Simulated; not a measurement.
# A two-dimensional sheet of HfO₂ of the 1H type: a line through an energy map, part 2 of 2

One line of a two-coordinate grid on a two-dimensional sheet of HfO₂ of the 1H type (3 atoms in the cell): lattice constant a of the sheet (both vectors scaled alike) is varied, at thickness: height of O2 above O3, all heights scaled alike = 2.574 Å.

DFT PBE+D3(BJ), scalar-relativistic, plane waves, PAW.

### 11 The run at (3.358 Å, 2.574 Å)

input.yaml

```yaml
crystal:
  lattice:
    - [3.358, 0.0, 0.0]
    - [-1.679, 2.9081133059, 0.0]
    - [0.0, 0.0, 32.0]
  atoms:
    - { symbol: Hf, position: [0.0, 0.0, 0.5] }
    - { symbol: O, position: [0.3333333333, 0.6666666667, 0.54021875] }
    - { symbol: O, position: [0.3333333333, 0.6666666667, 0.45978125] }
  periodic: [true, true, false]
basis:
  ecutwfc: 420
kpoints:
  mp_grid: { grid: [12, 12, 1] }
hamiltonian:
  xc: pbe
  pseudopotentials: { kind: paw, paw: { folder: soft_1 } }
  dispersion: d3bj
scf:
  occupations: { method: gaussian, width: 0.02 }
output:
  forces: true
  stress: true
  eigenvalues: true
```

Launch:

```console
$ dft run input.yaml --threads 1 --pin off --max-ram 3072MiB --backend cpu --events-out ev --progress --plain --runs-dir out
```

What it wrote:

```text
Warning: RAYON_NUM_THREADS=1 ignored (pool sized by the plan → 1); use --threads N
Engine: dft, aarch64-unknown-linux-gnu
Pseudopotentials: kind: paw
Pseudopotential: Hf, paw, valence charge 26, recommended cutoff 420 eV (normal), <dir>
Pseudopotential: O, paw, valence charge 6, recommended cutoff 420 eV (normal), <dir>
Functional definition: PBE
  parameter kappa = 0.804
  parameter beta = 0.06672455060314922
  exchange = pbe_x(kappa = kappa, mu = beta*pi^2/3)
  correlation = pbe_c(beta = beta)
Crystal: 3 atoms, lattice volume = 312.494 Å³
Basis set: ecut = 420 eV, 6143 PW (Γ), exchange–correlation on 48×48×432 points (8 copies of the dense FFT grid, shifted against one another)
Bands: 23, of which v1, the nominal top of the filled ones, is band 19 counted from 1 (18 counted from 0)
Symmetry: 12 space group operations
Space group: P-6m2 (ITA 187), of the structure as read, at distance tolerance 6.8e-5 Å
k-points: 19 of 144 (time reversal used)
Non-local potential: Hf, projectors of the file, l = 0: 3, l = 1: 2, l = 2: 2, l = 3: 3
Non-local potential: O, projectors of the file, l = 0: 2, l = 1: 2, l = 2: 1
PAW form: soft (Blöchl's): semilocal exchange-correlation on the pseudo side does not see the compensation charge
PAW one-centre angular grid: Hf, 590 points (default); XC on 64 Gauss nodes
PAW one-centre angular grid: O, 110 points (default); XC on 64 Gauss nodes
Initial density: superposition of atomic densities (neutral atoms: chi_scale 0, normalization atom)
Initial wavefunctions: pseudopotential atomic-orbital guess
Functional: x = pbe(κ = 0.804, μ = 0.2195149727645171), c = pbe(β = 0.06672455060314922)
SCF iter   1: F=—  HF=-16863.988051 eV  |F-HF|=—  |Δ(HF+E_count)|=         —  Δρ=6.72e-2  dr2=1.94e1  ethr=3.10e-3  ⟨swp⟩=9.7  Hψ=2648  notcnv=0
preconditioner: auto → Resta (q_TF=auto, 1.920 Å⁻¹)  ε∞=1.6  [insulator: Δε(μ)=5.386 eV  Ē_g=16.848 eV  σ=0.020 eV  W_gap=1.00  n_scr=18 (ndim 8)  ℏωp=12.6 eV  f_vac=0.820  D(μ)=0.00/eV (n_scr^D=0)  ε∞_Penn≈1.6  vacuum switching on, ρ_ref=2.1e-2 e/Å³]
SCF iter   2: F=—  HF=-16862.556833 eV  |F-HF|=—  |Δ(HF+E_count)|=    1.43e0  Δρ=9.01e-2  dr2=2.86e1  ethr=3.10e-3  ⟨swp⟩=5.7  Hψ=1619  notcnv=0  defer=1
preconditioner: auto → LDOS  [insulator: Δε(μ)=0.043 eV  Ē_g=12.888 eV  σ=0.020 eV  W_gap=0.81  n_scr=18 (ndim 8)  ℏωp=11.5 eV  f_vac=0.827  D(μ)=6.74/eV (n_scr^D=20)  ε∞_Penn≈1.8  β→1.0]
SCF iter   3: F=—  HF=-16859.477748 eV  |F-HF|=—  |Δ(HF+E_count)|=    3.08e0  Δρ=1.29e-2  dr2=4.42e-1  ethr=3.10e-3  ⟨swp⟩=4.9  Hψ=1370  notcnv=0
SCF iter   4: F=—  HF=-16859.404880 eV  |F-HF|=—  |Δ(HF+E_count)|=   7.29e-2  Δρ=3.10e-3  dr2=6.76e-2  ethr=1.16e-3  ⟨swp⟩=4.1  Hψ=1182  notcnv=0
SCF iter   5: F=—  HF=-16859.401313 eV  |F-HF|=—  |Δ(HF+E_count)|=   3.57e-3  Δρ=3.94e-3  dr2=8.63e-2  ethr=1.78e-4  ⟨swp⟩=3.7  Hψ=1199  notcnv=0
SCF iter   6: F=—  HF=-16859.385216 eV  |F-HF|=—  |Δ(HF+E_count)|=   1.61e-2  Δρ=1.42e-3  dr2=9.28e-3  ethr=1.78e-4  ⟨swp⟩=2.7  Hψ=706  notcnv=0
SCF iter   7: F=—  HF=-16859.383775 eV  |F-HF|=—  |Δ(HF+E_count)|=   1.44e-3  Δρ=8.07e-4  dr2=3.61e-3  ethr=2.44e-5  ⟨swp⟩=3.2  Hψ=881  notcnv=0
SCF iter   8: F=—  HF=-16859.383366 eV  |F-HF|=—  |Δ(HF+E_count)|=   4.09e-4  Δρ=5.86e-4  dr2=1.82e-3  ethr=9.51e-6  ⟨swp⟩=1.9  Hψ=639  notcnv=0
SCF iter   9: F=—  HF=-16859.383060 eV  |F-HF|=—  |Δ(HF+E_count)|=   3.06e-4  Δρ=1.39e-4  dr2=1.07e-4  ethr=4.80e-6  ⟨swp⟩=2.9  Hψ=808  notcnv=0
SCF iter  10: F=—  HF=-16859.383040 eV  |F-HF|=—  |Δ(HF+E_count)|=   2.02e-5  Δρ=4.65e-5  dr2=1.11e-5  ethr=2.81e-7  ⟨swp⟩=3.1  Hψ=800  notcnv=0
SCF iter  11: F=—  HF=-16859.383067 eV  |F-HF|=—  |Δ(HF+E_count)|=   2.71e-5  Δρ=3.99e-6  dr2=2.01e-8  ethr=2.63e-10  ⟨swp⟩=10.6  Hψ=3676  notcnv=0
SCF iter  12: F=-16859.383067 eV  HF=-16859.383067 eV  |F-HF|=1.16e-8  |Δ(HF+E_count)|=   4.73e-8  Δρ=2.83e-6  dr2=2.11e-8  ethr=5.30e-11  ⟨swp⟩=5.4  Hψ=1791  notcnv=0
SCF 1 converged in 12 iterations: F = -16859.383067 eV  dr2 = 2.11e-8
SCF converged after 12 iterations
Free energy (F): -16859.383067 eV
Harris-Foulkes:  -16859.383067 eV  (|F-HF|=1.16e-8)
Internal energy: -16859.383067 eV  (E = F + TS)
E sigma→0 (E₀):  -16859.383067 eV
Fermi energy:    -7.382777 eV
--- Per-component energies (eV) ---
  E_band       = -876.459502
  E_kinetic    = 724.789228
  E_local      = -101375.683979  (includes V_loc(G=0)·N_el)
  E_nonlocal   = 164.245829
  E_hartree    = 50089.546974
  E_xc         = -404.379011
  E_vxc        = -430.289236  (∫ρ·V_xc dr)
  E_paw        = -8018.714254  (= ΣΔE_a)
  E_vpaw       = -138.629879  (= ΣTr[D̂ρ^β])
  E_aug_tail   = 0.001499  (compensation charges beyond the density's cutoff)
  E_ewald      = 41961.095783
  E_disp       = -0.285136  (pairwise vdW)
  E_smearing   = -0.000000  (= −TS)
  E_closure    = 0.000000  (closes the sum)
  Σ components = -16859.383067   (vs F -16859.383067, Δ=0.00e0)
--- Forces (eV/Å), atoms counted from 1 ---
  atom   1  Hf     0.00000000    -0.00000000     0.00000000
  atom   2  O     -0.00000000    -0.00000000    -2.91444091
  atom   3  O     -0.00000000    -0.00000000     2.91444091
  max |Σ_I F_I| component: 3.84e-16 eV/Å
--- 2D stress c σ (N/m, compression-positive) ---
      -14.702075       0.000000       0.000000
       -0.000000     -14.702075       0.000000
        0.000000       0.000000       0.000000
  P = ½ c Tr σ = -14.7021 N/m
--- Band table (eV; the first three rows and the last of 19) ---
  k-point 0: bands = ["-70.3311", "-38.8409", "-38.7019", "-38.7019", "-24.9464", "-23.8641", "-20.2726", "-20.2436", "-20.2436", "-20.2411", "-20.2281", "-20.2281", "-20.2258", "-11.8924", "-10.5208", "-10.5208", "-9.5410", "-9.5410", "-8.3458", "-5.4773", "-4.2414", "-3.5925", "-3.5925"]
  k-point 1: bands = ["-70.3299", "-38.8354", "-38.7291", "-38.7076", "-24.9029", "-23.8750", "-20.2713", "-20.2447", "-20.2437", "-20.2423", "-20.2293", "-20.2283", "-20.2228", "-11.8045", "-10.6897", "-10.4556", "-9.6255", "-9.6073", "-8.3182", "-5.3285", "-4.3593", "-3.5539", "-3.3739"]
  k-point 2: bands = ["-70.3265", "-38.8204", "-38.8027", "-38.7233", "-24.7855", "-23.9046", "-20.2680", "-20.2510", "-20.2458", "-20.2386", "-20.2323", "-20.2290", "-20.2164", "-11.5958", "-11.0209", "-10.2783", "-9.8350", "-9.7794", "-8.2842", "-5.5357", "-3.8226", "-3.4294", "-3.3359"]
  k-point 18: bands = ["-70.3104", "-39.0039", "-38.9382", "-38.7480", "-24.2497", "-24.0400", "-20.2845", "-20.2576", "-20.2412", "-20.2390", "-20.2374", "-20.2271", "-20.1870", "-11.4632", "-11.0097", "-10.5053", "-10.5022", "-9.5579", "-8.4979", "-6.4212", "-4.1161", "-2.6161", "-1.8074"]
```

It took 15 s on 1 thread of Arm Neoverse V1, shared host; peak memory 0.46 GiB.

Read from this run: gap on the mesh 1.79 eV; ionisation potential 8.28 eV; electron affinity 6.49 eV.

### 12 The line in numbers

This closing draws on all 2 parts.

```
lattice constant a of the sheet (both vectors scaled alike) (Å)  step  energy (meV/atom)  slope (meV/atom per Å)  band gap on the k-mesh (eV)
                                                          2.860     3                234                   −2358                         2.24
                                                          2.943     4                 82                   −1336                         2.24
                                                          3.026     5                  8                    −472                         2.21
                                                          3.109     6                  0                     255                         2.15
                                                          3.192     7                 47                     862                         2.04
                                                          3.275     8                140                    1365                         1.92
                                                          3.358    11                271                    1779                         1.79
```

Energies count from the lowest point of the line. Slopes come from the forces (and the stress, where the cell changes), not from differences of energies.

| run | outcome |
| --- | --- |
| step 9, run with total_charge 0.5 (against step 8) | converged, 11 SCF cycles; not a sound result |

What this shows: The lowest point computed on the line is at 3.109 Å. A fit to energies and slopes at the lowest point and its two neighbours puts the minimum at 3.0783 Å, with a curvature of about 8600 meV/atom per Å². The highest point computed, at 3.358 Å, lies 271 meV/atom above the lowest. This is one cut through a surface in two coordinates; the map's lowest point lies off it. Spin-orbit coupling is left out, which matters for the bands of Hf.

The gaps are Kohn-Sham values of a semilocal functional, not quasiparticle or optical gaps. Such gaps usually fall short of the measured ones.
